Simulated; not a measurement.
# In4P3N: the cell at several levels of theory, part 2 of 2

The system is an ordered 8-atom cell of In4P3N on the wurtzite lattice (Cm), a generated structure that needn't be the ground state.

Plane waves. The steps go on from the part before.

**3. r2SCAN: cell and atoms**

The cell of step 2 is the starting point.

Contents of input.yaml:

```yaml
crystal:
  lattice:
    - [7.5089598481, -2.0285648726, 0.0058429287]
    - [7.5089598481, 2.0285648726, 0.0058429287]
    - [-3.2917580163, 0.0, 6.1914543469]
  atoms:
    - { symbol: "N", position: [0.0003840345, 0.0003840345, 0.6626539781] }
    - { symbol: P, position: [0.7435094538, 0.7435094538, 0.0730835818] }
    - { symbol: In, position: [0.1695022271, 0.1695022271, 0.8313098934] }
    - { symbol: In, position: [0.9394702311, 0.9394702311, 0.3026875996] }
    - { symbol: P, position: [0.4980729548, 0.4980729548, 0.1693349224] }
    - { symbol: P, position: [0.2584473397, 0.2584473397, 0.5934686043] }
    - { symbol: In, position: [0.6878975938, 0.6878975938, 0.3586915842] }
    - { symbol: In, position: [0.4527161652, 0.4527161652, 0.7587698362] }
kpoints:
  mp_grid: { grid: [6, 6, 4] }
hamiltonian:
  xc: r2scan
scf:
  occupations: { method: fermi_dirac, width: 0.02 }
relax:
  f_tol: 0.005
  cell: {}
```

Run with:

```
dft run input.yaml --threads 4 --pin off --max-ram 6451MiB --backend cpu --events-out ev --progress --plain --runs-dir out
```

Log:

```text
Warning: RAYON_NUM_THREADS=4 ignored (pool sized by the plan → 4); use --threads N
Engine: dft, x86_64-unknown-linux-gnu
Pseudopotentials: kind: paw
Pseudopotential: N, paw, valence charge 5, recommended cutoff 500 eV (meta_gga), N.paw
Pseudopotential: P, paw, valence charge 5, recommended cutoff 500 eV (meta_gga), P.paw
Pseudopotential: In, paw, valence charge 13, recommended cutoff 500 eV (meta_gga), In.paw
Functional definition: r2SCAN
  parameter k0 = 0.174
  parameter k1 = 0.065
  parameter a1 = 4.9479
  exchange = r2scan_x(k0 = k0, k1 = k1, a1 = a1)
  correlation = r2scan_c
Crystal: 8 atoms, lattice volume = 188.700 Å³
Basis set: ecut = 500 eV, 4783 PW (Γ), exchange–correlation on 240×240×216 points (64 copies of the dense FFT grid, shifted against one another)
Bands: 44, of which v1, the nominal top of the filled ones, is band 36 counted from 1 (35 counted from 0)
Symmetry: 2 space group operations
Space group: Cm (ITA 8), of the structure as read, at distance tolerance 5.7e-5 Å
k-points: 47 of 144 (time reversal used)
Non-local potential: N, projectors of the file, l = 0: 2, l = 1: 2, l = 2: 1
Non-local potential: P, projectors of the file, l = 0: 2, l = 1: 2, l = 2: 2
Non-local potential: In, projectors of the file, l = 0: 2, l = 1: 2, l = 2: 2, l = 3: 2
PAW form: soft (Blöchl's): semilocal exchange-correlation on the pseudo side does not see the compensation charge
PAW frozen core: N, regenerated for the run's functional (the file was generated under x = pbe(κ = 0.804, μ = 0.2195149727645171), c = pbe(β = 0.06672455060314922))
PAW frozen core: P, regenerated for the run's functional (the file was generated under x = pbe(κ = 0.804, μ = 0.2195149727645171), c = pbe(β = 0.06672455060314922))
PAW frozen core: In, regenerated for the run's functional (the file was generated under x = pbe(κ = 0.804, μ = 0.2195149727645171), c = pbe(β = 0.06672455060314922))
PAW one-centre angular grid: N, 302 points (default); XC on 160 Gauss nodes
PAW one-centre angular grid: P, 302 points (default); XC on 160 Gauss nodes
PAW one-centre angular grid: In, 590 points (default); XC on 289 of its mesh's 2783 points in the sphere
Initial density: superposition of atomic densities (neutral atoms: chi_scale 0, normalization atom), corrected by the library's trained network
Initial wavefunctions: pseudopotential atomic-orbital guess
Functional: x = r2scan, c = r2scan; τ floored in thin density (d = 2e-4 eV/Å³)
SCF iter   1: F=—  HF=-25110.997134 eV  |F-HF|=—  |Δ(HF+E_count)|=         —  Δρ=7.19e-3  dr2=7.33e-2  dr2_τ=6.52e-2  ethr=1.77e-3  ⟨swp⟩=8.3  Hψ=9345  notcnv=0  defer=1
preconditioner: auto → Resta (q_TF=auto, 2.324 Å⁻¹)  ε∞=3.6  [insulator: Δε(μ)=0.241 eV  Ē_g=14.115 eV  σ=0.020 eV  W_gap=0.56  n_scr=38 (ndim 8)  ℏωp=22.9 eV  f_vac=0.028  D(μ)=0.42/eV (n_scr^D=0)  ε∞_Penn≈3.6]
SCF iter   2: F=—  HF=-25111.034197 eV  |F-HF|=—  |Δ(HF+E_count)|=   3.71e-2  Δρ=3.17e-3  dr2=1.54e-2  dr2_τ=6.01e-4  ethr=1.02e-4  ⟨swp⟩=4.0  Hψ=5162  notcnv=0  defer=133
SCF iter   3: F=—  HF=-25111.033991 eV  |F-HF|=—  |Δ(HF+E_count)|=   2.06e-4  Δρ=1.55e-3  dr2=5.17e-3  dr2_τ=6.59e-4  ethr=2.15e-5  ⟨swp⟩=2.5  Hψ=3912  notcnv=0  defer=86
automatic band count: iteration 3 solves 43 bands in place of 44: the levels show a gap, and the empty bands left out lie too high to hold charge; the band table lists the bands solved (type scf.n_extra_bands for more)
SCF iter   4: F=—  HF=-25111.033553 eV  |F-HF|=—  |Δ(HF+E_count)|=   4.38e-4  Δρ=6.15e-4  dr2=1.01e-3  dr2_τ=1.11e-4  ethr=7.18e-6  ⟨swp⟩=2.0  Hψ=3540  notcnv=0  defer=86
SCF iter   5: F=—  HF=-25111.033513 eV  |F-HF|=—  |Δ(HF+E_count)|=   4.00e-5  Δρ=1.49e-4  dr2=6.85e-5  dr2_τ=1.40e-6  ethr=1.40e-6  ⟨swp⟩=2.0  Hψ=2487  notcnv=0  defer=86
SCF iter   6: F=—  HF=-25111.033494 eV  |F-HF|=—  |Δ(HF+E_count)|=   1.94e-5  Δρ=4.45e-5  dr2=5.52e-6  dr2_τ=2.47e-7  ethr=9.51e-8  ⟨swp⟩=2.2  Hψ=2977  notcnv=0  defer=86
SCF iter   7: F=—  HF=-25111.033494 eV  |F-HF|=—  |Δ(HF+E_count)|=   4.07e-8  Δρ=9.61e-6  dr2=2.07e-7  dr2_τ=1.25e-8  ethr=7.67e-9  ⟨swp⟩=2.7  Hψ=3786  notcnv=0  defer=86
SCF iter   8: F=-25111.033494 eV  HF=-25111.033494 eV  |F-HF|=2.51e-8  |Δ(HF+E_count)|=   5.96e-8  Δρ=3.69e-6  dr2=3.75e-8  dr2_τ=2.81e-9  ethr=1.39e-10  ⟨swp⟩=5.0  Hψ=7853  notcnv=0
SCF 1 converged in 8 iterations: F = -25111.033494 eV  dr2 = 3.75e-8
relax step   1: F+E_penalty+E_count = -25111.03349385 eV  Δ(F+E_penalty+E_count) = +0.000e0 eV  max|allowed force component| = 4.489e-2 eV/Å  Δτ_max = 0.0000 Å  P = -2.067 GPa  Ω = 188.700 Å³  (8 SCF iters, dr2 threshold 1.00e-7 eV, accepted)
Crystal: 8 atoms, lattice volume = 181.487 Å³
Basis set: ecut = 500 eV, 4593 PW (Γ), exchange–correlation on 240×240×216 points (64 copies of the dense FFT grid, shifted against one another)
Initial density: handed on by an earlier stage of this run
Initial wavefunctions: those handed on with the density
iter 1 solved again at ethr=1.23e-5 eV; its pass at ethr=3.10e-3 eV (dr2=8.84e-3 eV) is discarded
SCF iter   1: F=—  HF=-25110.964882 eV  |F-HF|=—  |Δ(HF+E_count)|=         —  Δρ=1.52e-3  dr2=8.31e-3  dr2_τ=4.05e-2  ethr=1.23e-5  ⟨swp⟩=2.5  Hψ=10832  notcnv=0
automatic band count: iteration 1 solves 41 bands in place of 44: the levels show a gap, and the empty bands left out lie too high to hold charge; the band table lists the bands solved (type scf.n_extra_bands for more)
preconditioner: auto → Resta (q_TF=auto, 2.339 Å⁻¹)  ε∞=4.0  [insulator: Δε(μ)=0.208 eV  Ē_g=13.508 eV  σ=0.020 eV  W_gap=0.55  n_scr=38 (ndim 8)  ℏωp=23.4 eV  f_vac=0.017  D(μ)=0.42/eV (n_scr^D=0)  ε∞_Penn≈4.0]
SCF iter   2: F=—  HF=-25111.065571 eV  |F-HF|=—  |Δ(HF+E_count)|=   1.01e-1  Δρ=1.62e-3  dr2=8.12e-3  dr2_τ=1.03e-4  ethr=1.15e-5  ⟨swp⟩=3.8  Hψ=4161  notcnv=0
SCF iter   3: F=—  HF=-25111.064222 eV  |F-HF|=—  |Δ(HF+E_count)|=   1.35e-3  Δρ=8.27e-4  dr2=1.72e-3  dr2_τ=1.97e-4  ethr=1.13e-5  ⟨swp⟩=2.0  Hψ=3855  notcnv=0
SCF iter   4: F=—  HF=-25111.064192 eV  |F-HF|=—  |Δ(HF+E_count)|=   3.00e-5  Δρ=4.00e-4  dr2=4.32e-4  dr2_τ=4.51e-5  ethr=2.38e-6  ⟨swp⟩=2.5  Hψ=3522  notcnv=0
SCF iter   5: F=—  HF=-25111.064106 eV  |F-HF|=—  |Δ(HF+E_count)|=   8.63e-5  Δρ=2.02e-4  dr2=8.40e-5  dr2_τ=4.61e-6  ethr=6.00e-7  ⟨swp⟩=2.5  Hψ=2828  notcnv=0
SCF iter   6: F=—  HF=-25111.064105 eV  |F-HF|=—  |Δ(HF+E_count)|=   1.00e-6  Δρ=7.99e-5  dr2=1.81e-5  dr2_τ=4.50e-7  ethr=1.17e-7  ⟨swp⟩=2.0  Hψ=2215  notcnv=0
SCF iter   7: F=—  HF=-25111.064103 eV  |F-HF|=—  |Δ(HF+E_count)|=   2.17e-6  Δρ=4.10e-5  dr2=4.09e-6  dr2_τ=1.31e-7  ethr=2.51e-8  ⟨swp⟩=2.0  Hψ=2449  notcnv=0
SCF iter   8: F=-25111.064102 eV  HF=-25111.064102 eV  |F-HF|=3.05e-7  |Δ(HF+E_count)|=   3.67e-7  Δρ=1.47e-5  dr2=5.62e-7  dr2_τ=1.99e-8  ethr=1.11e-9  ⟨swp⟩=3.9  Hψ=8025  notcnv=0
SCF 2 converged in 8 iterations: F = -25111.064102 eV  dr2 = 5.62e-7
relax step   2: F+E_penalty+E_count = -25111.06410211 eV  Δ(F+E_penalty+E_count) = -3.061e-2 eV  max|allowed force component| = 3.013e-2 eV/Å  Δτ_max = 0.0112 Å  P = +0.824 GPa  Ω = 181.487 Å³  energy of the carried Pulay correction = +8.655e-4 eV  (8 SCF iters, dr2 threshold 8.00e-7 eV, accepted)
Crystal: 8 atoms, lattice volume = 183.516 Å³
Basis set: ecut = 500 eV, 4657 PW (Γ), exchange–correlation on 240×240×216 points (64 copies of the dense FFT grid, shifted against one another)
iter 1 solved again at ethr=1.00e-6 eV; its pass at ethr=3.10e-3 eV (dr2=7.21e-4 eV) is discarded
SCF iter   1: F=—  HF=-25111.060862 eV  |F-HF|=—  |Δ(HF+E_count)|=         —  Δρ=4.97e-4  dr2=8.67e-4  dr2_τ=4.13e-3  ethr=1.00e-6  ⟨swp⟩=3.0  Hψ=10453  notcnv=0
automatic band count: iteration 1 solves 41 bands in place of 44: the levels show a gap, and the empty bands left out lie too high to hold charge; the band table lists the bands solved (type scf.n_extra_bands for more)
preconditioner: auto → Resta (q_TF=auto, 2.334 Å⁻¹)  ε∞=4.0  [insulator: Δε(μ)=0.203 eV  Ē_g=13.468 eV  σ=0.020 eV  W_gap=0.55  n_scr=38 (ndim 8)  ℏωp=23.3 eV  f_vac=0.024  D(μ)=0.43/eV (n_scr^D=0)  ε∞_Penn≈4.0]
SCF iter   2: F=—  HF=-25111.069129 eV  |F-HF|=—  |Δ(HF+E_count)|=   8.27e-3  Δρ=5.02e-4  dr2=7.71e-4  dr2_τ=1.18e-5  ethr=1.00e-6  ⟨swp⟩=2.2  Hψ=3862  notcnv=0
SCF iter   3: F=—  HF=-25111.068998 eV  |F-HF|=—  |Δ(HF+E_count)|=   1.32e-4  Δρ=2.51e-4  dr2=1.59e-4  dr2_τ=1.83e-5  ethr=1.00e-6  ⟨swp⟩=2.0  Hψ=3620  notcnv=0
SCF iter   4: F=—  HF=-25111.068995 eV  |F-HF|=—  |Δ(HF+E_count)|=   2.83e-6  Δρ=1.24e-4  dr2=4.20e-5  dr2_τ=4.44e-6  ethr=2.21e-7  ⟨swp⟩=2.1  Hψ=2791  notcnv=0
SCF iter   5: F=—  HF=-25111.068989 eV  |F-HF|=—  |Δ(HF+E_count)|=   5.86e-6  Δρ=5.98e-5  dr2=7.37e-6  dr2_τ=4.11e-7  ethr=5.84e-8  ⟨swp⟩=2.6  Hψ=2968  notcnv=0
SCF iter   6: F=—  HF=-25111.068989 eV  |F-HF|=—  |Δ(HF+E_count)|=   3.72e-8  Δρ=2.24e-5  dr2=1.47e-6  dr2_τ=3.29e-8  ethr=1.02e-8  ⟨swp⟩=2.1  Hψ=2283  notcnv=0
SCF iter   7: F=-25111.068989 eV  HF=-25111.068989 eV  |F-HF|=1.28e-7  |Δ(HF+E_count)|=   1.97e-7  Δρ=1.05e-5  dr2=2.62e-7  dr2_τ=7.53e-9  ethr=1.11e-9  ⟨swp⟩=5.0  Hψ=6763  notcnv=0
SCF 3 converged in 7 iterations: F = -25111.068989 eV  dr2 = 2.62e-7
relax step   3: F+E_penalty+E_count = -25111.06898856 eV  Δ(F+E_penalty+E_count) = -4.886e-3 eV  max|allowed force component| = 8.139e-3 eV/Å  Δτ_max = 0.0067 Å  P = -0.036 GPa  Ω = 183.516 Å³  energy of the carried Pulay correction = +6.186e-4 eV  (7 SCF iters, dr2 threshold 8.00e-7 eV, accepted)
Crystal: 8 atoms, lattice volume = 183.437 Å³
Basis set: ecut = 500 eV, 4649 PW (Γ), exchange–correlation on 240×240×216 points (64 copies of the dense FFT grid, shifted against one another)
iter 1 solved again at ethr=4.49e-8 eV; its pass at ethr=3.10e-3 eV (dr2=3.24e-5 eV) is discarded
SCF iter   1: F=—  HF=-25111.068883 eV  |F-HF|=—  |Δ(HF+E_count)|=         —  Δρ=1.48e-4  dr2=3.39e-5  dr2_τ=2.27e-4  ethr=4.49e-8  ⟨swp⟩=3.1  Hψ=10151  notcnv=0
automatic band count: iteration 1 solves 41 bands in place of 44: the levels show a gap, and the empty bands left out lie too high to hold charge; the band table lists the bands solved (type scf.n_extra_bands for more)
preconditioner: auto → Resta (q_TF=auto, 2.335 Å⁻¹)  ε∞=4.0  [insulator: Δε(μ)=0.203 eV  Ē_g=13.468 eV  σ=0.020 eV  W_gap=0.54  n_scr=38 (ndim 8)  ℏωp=23.3 eV  f_vac=0.022  D(μ)=0.42/eV (n_scr^D=0)  ε∞_Penn≈4.0]
SCF iter   2: F=—  HF=-25111.069082 eV  |F-HF|=—  |Δ(HF+E_count)|=   1.99e-4  Δρ=7.88e-5  dr2=1.08e-5  dr2_τ=5.65e-7  ethr=4.49e-8  ⟨swp⟩=2.9  Hψ=3764  notcnv=0
SCF iter   3: F=—  HF=-25111.069046 eV  |F-HF|=—  |Δ(HF+E_count)|=   3.54e-5  Δρ=4.19e-5  dr2=3.35e-6  dr2_τ=2.09e-7  ethr=1.50e-8  ⟨swp⟩=2.0  Hψ=2524  notcnv=0
SCF iter   4: F=—  HF=-25111.069047 eV  |F-HF|=—  |Δ(HF+E_count)|=   3.95e-7  Δρ=2.67e-5  dr2=1.60e-6  dr2_τ=1.70e-7  ethr=4.66e-9  ⟨swp⟩=2.0  Hψ=3324  notcnv=0
SCF iter   5: F=—  HF=-25111.069047 eV  |F-HF|=—  |Δ(HF+E_count)|=   8.41e-8  Δρ=4.00e-6  dr2=3.71e-8  dr2_τ=1.79e-9  ethr=2.22e-9  ⟨swp⟩=2.0  Hψ=3621  notcnv=0
SCF iter   6: F=-25111.069047 eV  HF=-25111.069047 eV  |F-HF|=8.33e-10  |Δ(HF+E_count)|=   1.23e-8  Δρ=1.41e-6  dr2=4.94e-9  dr2_τ=2.62e-10  ethr=2.56e-11  ⟨swp⟩=5.3  Hψ=7735  notcnv=0
SCF 4 converged in 6 iterations: F = -25111.069047 eV  dr2 = 4.94e-9
relax step   4: F+E_penalty+E_count = -25111.06904678 eV  Δ(F+E_penalty+E_count) = -5.822e-5 eV  max|allowed force component| = 5.386e-3 eV/Å  Δτ_max = 0.0025 Å  P = -0.009 GPa  Ω = 183.437 Å³  energy of the carried Pulay correction = +6.282e-4 eV  (6 SCF iters, dr2 threshold 1.84e-8 eV, accepted)
Crystal: 8 atoms, lattice volume = 183.418 Å³
iter 1 solved again at ethr=5.12e-9 eV; its pass at ethr=3.10e-3 eV (dr2=3.69e-6 eV) is discarded
SCF iter   1: F=—  HF=-25111.069036 eV  |F-HF|=—  |Δ(HF+E_count)|=         —  Δρ=5.18e-5  dr2=3.87e-6  dr2_τ=3.20e-5  ethr=5.12e-9  ⟨swp⟩=3.0  Hψ=10083  notcnv=0
automatic band count: iteration 1 solves 41 bands in place of 44: the levels show a gap, and the empty bands left out lie too high to hold charge; the band table lists the bands solved (type scf.n_extra_bands for more)
preconditioner: auto → Resta (q_TF=auto, 2.335 Å⁻¹)  ε∞=4.0  [insulator: Δε(μ)=0.205 eV  Ē_g=13.469 eV  σ=0.020 eV  W_gap=0.54  n_scr=38 (ndim 8)  ℏωp=23.3 eV  f_vac=0.022  D(μ)=0.42/eV (n_scr^D=0)  ε∞_Penn≈4.0]
SCF iter   2: F=—  HF=-25111.069056 eV  |F-HF|=—  |Δ(HF+E_count)|=   2.05e-5  Δρ=2.51e-5  dr2=8.99e-7  dr2_τ=5.63e-8  ethr=5.12e-9  ⟨swp⟩=2.8  Hψ=3707  notcnv=0
SCF iter   3: F=—  HF=-25111.069056 eV  |F-HF|=—  |Δ(HF+E_count)|=   6.76e-8  Δρ=1.37e-5  dr2=2.99e-7  dr2_τ=7.12e-9  ethr=1.25e-9  ⟨swp⟩=1.6  Hψ=2008  notcnv=0
SCF iter   4: F=—  HF=-25111.069056 eV  |F-HF|=—  |Δ(HF+E_count)|=   5.60e-8  Δρ=5.76e-6  dr2=7.81e-8  dr2_τ=9.83e-9  ethr=4.16e-10  ⟨swp⟩=2.0  Hψ=3585  notcnv=0
SCF iter   5: F=—  HF=-25111.069056 eV  |F-HF|=—  |Δ(HF+E_count)|=   1.14e-8  Δρ=1.46e-6  dr2=4.37e-9  dr2_τ=3.63e-10  ethr=1.09e-10  ⟨swp⟩=2.2  Hψ=3637  notcnv=0
SCF iter   6: F=-25111.069056 eV  HF=-25111.069056 eV  |F-HF|=1.35e-10  |Δ(HF+E_count)|=   1.25e-9  Δρ=4.48e-7  dr2=3.92e-10  dr2_τ=2.87e-11  ethr=2.52e-12  ⟨swp⟩=5.2  Hψ=7322  notcnv=0
SCF 5 converged in 6 iterations: F = -25111.069056 eV  dr2 = 3.92e-10
relax step   5: F+E_penalty+E_count = -25111.06905630 eV  Δ(F+E_penalty+E_count) = -9.515e-6 eV  max|allowed force component| = 8.094e-4 eV/Å  Δτ_max = 0.0008 Å  P = +0.000 GPa  Ω = 183.418 Å³  energy of the carried Pulay correction = +6.305e-4 eV  (6 SCF iters, dr2 threshold 1.81e-9 eV, accepted)
Initial wavefunctions: pseudopotential atomic-orbital guess (no wavefunctions were taken with the density)
iter 1 solved again at ethr=1.01e-7 eV; its pass at ethr=3.10e-3 eV (dr2=7.28e-5 eV) is discarded
SCF iter   1: F=—  HF=-25111.068454 eV  |F-HF|=—  |Δ(HF+E_count)|=         —  Δρ=2.51e-5  dr2=1.31e-7  dr2_τ=6.50e-7  ethr=1.01e-7  ⟨swp⟩=4.3  Hψ=15932  notcnv=0
preconditioner: auto → Resta (q_TF=auto, 2.335 Å⁻¹)  ε∞=3.7  [insulator: Δε(μ)=0.205 eV  Ē_g=14.144 eV  σ=0.020 eV  W_gap=0.54  n_scr=38 (ndim 8)  ℏωp=23.3 eV  f_vac=0.022  D(μ)=0.42/eV (n_scr^D=0)  ε∞_Penn≈3.7]
SCF iter   2: F=—  HF=-25111.068464 eV  |F-HF|=—  |Δ(HF+E_count)|=   1.05e-5  Δρ=1.30e-5  dr2=3.70e-8  dr2_τ=3.33e-8  ethr=1.82e-10  ⟨swp⟩=3.0  Hψ=4277  notcnv=0
SCF iter   3: F=—  HF=-25111.068465 eV  |F-HF|=—  |Δ(HF+E_count)|=   1.65e-7  Δρ=2.73e-6  dr2=1.20e-8  dr2_τ=2.00e-9  ethr=5.14e-11  ⟨swp⟩=2.0  Hψ=3761  notcnv=0
SCF iter   4: F=—  HF=-25111.068465 eV  |F-HF|=—  |Δ(HF+E_count)|=   1.48e-9  Δρ=9.72e-7  dr2=1.02e-9  dr2_τ=3.69e-10  ethr=1.67e-11  ⟨swp⟩=2.0  Hψ=3731  notcnv=0
SCF iter   5: F=-25111.068465 eV  HF=-25111.068465 eV  |F-HF|=7.28e-12  |Δ(HF+E_count)|=  5.38e-10  Δρ=2.01e-7  dr2=3.23e-11  dr2_τ=6.97e-12  ethr=1.00e-12  ⟨swp⟩=3.9  Hψ=8889  notcnv=0
SCF 6 converged in 5 iterations: F = -25111.068465 eV  dr2 = 3.23e-11
relax step   6: F+E_penalty+E_count = -25111.06846452 eV  Δ(F+E_penalty+E_count) = +5.918e-4 eV  max|allowed force component| = 8.061e-4 eV/Å  Δτ_max = 0.0000 Å  P = -0.002 GPa  Ω = 183.418 Å³  stress off target by 4.06e-3 GPa  SCF on the basis re-selected at this cell (its energy is not comparable with the rows above)  (5 SCF iters)
basis re-selected at this cell: Δ(F+E_penalty+E_count) = +5.918e-4 eV, ΔP = -0.002 GPa vs the last step (what re-selecting the basis moved, of the pressure what is left beyond the Pulay correction that the steps carried, after the strain that the cell walked since its last selection, with what the two solves' SCF thresholds leave and, on support functions, any second-order correction that the steps lacked; it is no measure of the basis error at this ecutwfc). This SCF's stress stands 4.06e-3 GPa from its target on what of the cell is left free (relax.cell.stress_tol is 5.00e-2 GPa) and its largest allowed force component is 8.06e-4 eV/Å (relax.f_tol is 5.00e-3 eV/Å): within both
SCF converged after 5 iterations
Free energy (F): -25111.068465 eV
Harris-Foulkes:  -25111.068465 eV  (|F-HF|=7.28e-12)
Internal energy: -25111.067935 eV  (E = F + TS)
E sigma→0 (E₀):  -25111.068200 eV
Entropy (-TS):   -0.000530 eV (-0.066 meV/atom)
Fermi energy:    7.394324 eV
--- Per-component energies (eV) ---
  E_band       = -222.249222
  E_kinetic    = 1309.902121
  E_local      = -5672.502839  (includes V_loc(G=0)·N_el)
  E_nonlocal   = 1619.987002
  E_hartree    = 2241.430034
  E_xc         = -1035.399983
  E_vxc        = -701.811324  (∫ρ·V_xc dr)
  E_paw        = -18599.890067  (= ΣΔE_a)
  E_vpaw       = -1303.342224  (= ΣTr[D̂ρ^β])
  E_aug_tail   = 0.000050  (compensation charges beyond the density's cutoff)
  E_vtau       = 42.657710  (kinetic-family band-sum trace: ∫τ·v_τ [+ j·A + Jᵃ·Aᵃ] dr)
  E_ewald      = -4978.154345
  E_core_change = 3.560092  (= ΣΔE_core)
  E_smearing   = -0.000530  (= −TS)
  E_closure    = -0.000000  (closes the sum)
  Σ components = -25111.068465   (vs F -25111.068465, Δ=0.00e0)
--- Forces (eV/Å), atoms counted from 1 ---
  atom   1  N     -0.00028616    -0.00000000     0.00004669
  atom   2  P      0.00026318     0.00000000     0.00050928
  atom   3  In     0.00016389    -0.00000000    -0.00004506
  atom   4  In    -0.00002659     0.00000000    -0.00010249
  atom   5  P      0.00009973    -0.00000000    -0.00006046
  atom   6  P     -0.00080713     0.00000000    -0.00004612
  atom   7  In    -0.00006284    -0.00000000    -0.00028087
  atom   8  In     0.00064740     0.00000000    -0.00001290
  max |Σ_I F_I| component: 8.52e-6 eV/Å
--- Stress (GPa, compression-positive) ---
       -0.001160       0.000000       0.001425
        0.000000      -0.001487       0.000000
        0.001424       0.000000      -0.003355
  P = ⅓ Tr σ = -0.0020 GPa (-0.020 kbar)
--- Relaxed structure (5 steps of the walk, 5 accepted, 1 SCFs on fresh bases) ---
  F+E_penalty+E_count = -25111.06846452 eV   max|allowed force component| = 8.061e-4 eV/Å   (the final SCF, on the basis selected at the relaxed cell)
  cell:  # Å, volume = 183.4181 Å³
    - [7.439470398211164, -2.0090042775882, 0.011792439219158688]
    - [7.439470398211164, 2.0090042775882, 0.011792439219158679]
    - [-3.2563426678382266, -1.3447224899179899e-17, 6.130893429854885]
  atoms:
    - { symbol: N, position: [0.00026072521366451995, 0.00026072521366451995, 0.6629858012129441] }
    - { symbol: P, position: [0.7432385412610267, 0.7432385412610267, 0.07221529444230615] }
    - { symbol: In, position: [0.16916647897760548, 0.16916647897760548, 0.8300279630145277] }
    - { symbol: In, position: [0.9389399696335594, 0.9389399696335594, 0.3029609519929094] }
    - { symbol: P, position: [0.49807018293599115, 0.49807018293599115, 0.16988593156266252] }
    - { symbol: P, position: [0.25914244383427065, 0.25914244383427065, 0.5938007406708995] }
    - { symbol: In, position: [0.687888366483783, 0.687888366483783, 0.35884007791101324] }
    - { symbol: In, position: [0.4532932916600989, 0.4532932916600989, 0.7592832391927381] }
```

It took 3.3 min on 4 threads of Intel Xeon at 2.50GHz (Skylake/Cascade Lake), shared host; peak memory 1.4 GiB.

Step by step:

```csv
step,energy change (meV/atom),largest force (eV/Å),pressure (GPa),volume (Å³/atom)
1,0.0,0.0449,-2.07,23.587
2,-3.8,0.0301,0.82,22.686
3,-4.4,0.0081,-0.04,22.940
4,-4.4,0.0054,-0.01,22.930
5,-4.4,0.0008,0.00,22.927
6,-4.4,0.0008,0.00,22.927
```

Step 6 solves the same cell on a plane-wave basis chosen anew, so the energy can jump there without a move.

The table lists every geometry solved, with passes on a fresh basis, whose energies don't compare exactly with the rows above.

```
                        before    after   change
                a (Å)   14.992   14.864  -0.86 %
                b (Å)    4.057    4.018  -0.96 %
                c (Å)    7.012    6.942  -1.00 %
                β (°)  117.767  117.771  +0.00 %
     volume (Å³/atom)   23.587   22.927  -2.80 %
shortest distance (Å)    2.243    2.221  -0.98 %
          space group       Cm       Cm     same
```

**4. The cells side by side**

What follows sums up all 2 parts.

| level | a (Å) | b (Å) | c (Å) | β (°) | volume (Å³/atom) | space group | SCF geometries |
| --- | --- | --- | --- | --- | --- | --- | --- |
| PBE | 14.992 | 4.057 | 7.012 | 117.767 | 23.587 | Cm | 10 |
| r2SCAN | 14.864 | 4.018 | 6.942 | 117.771 | 22.927 | Cm | 6 |

What this shows: The first relaxation changed the volume by +19.0 % from the start. r2SCAN gives the smallest cell and PBE the largest; they differ by 2.9 % in volume, a mean of 1.0 % in length.
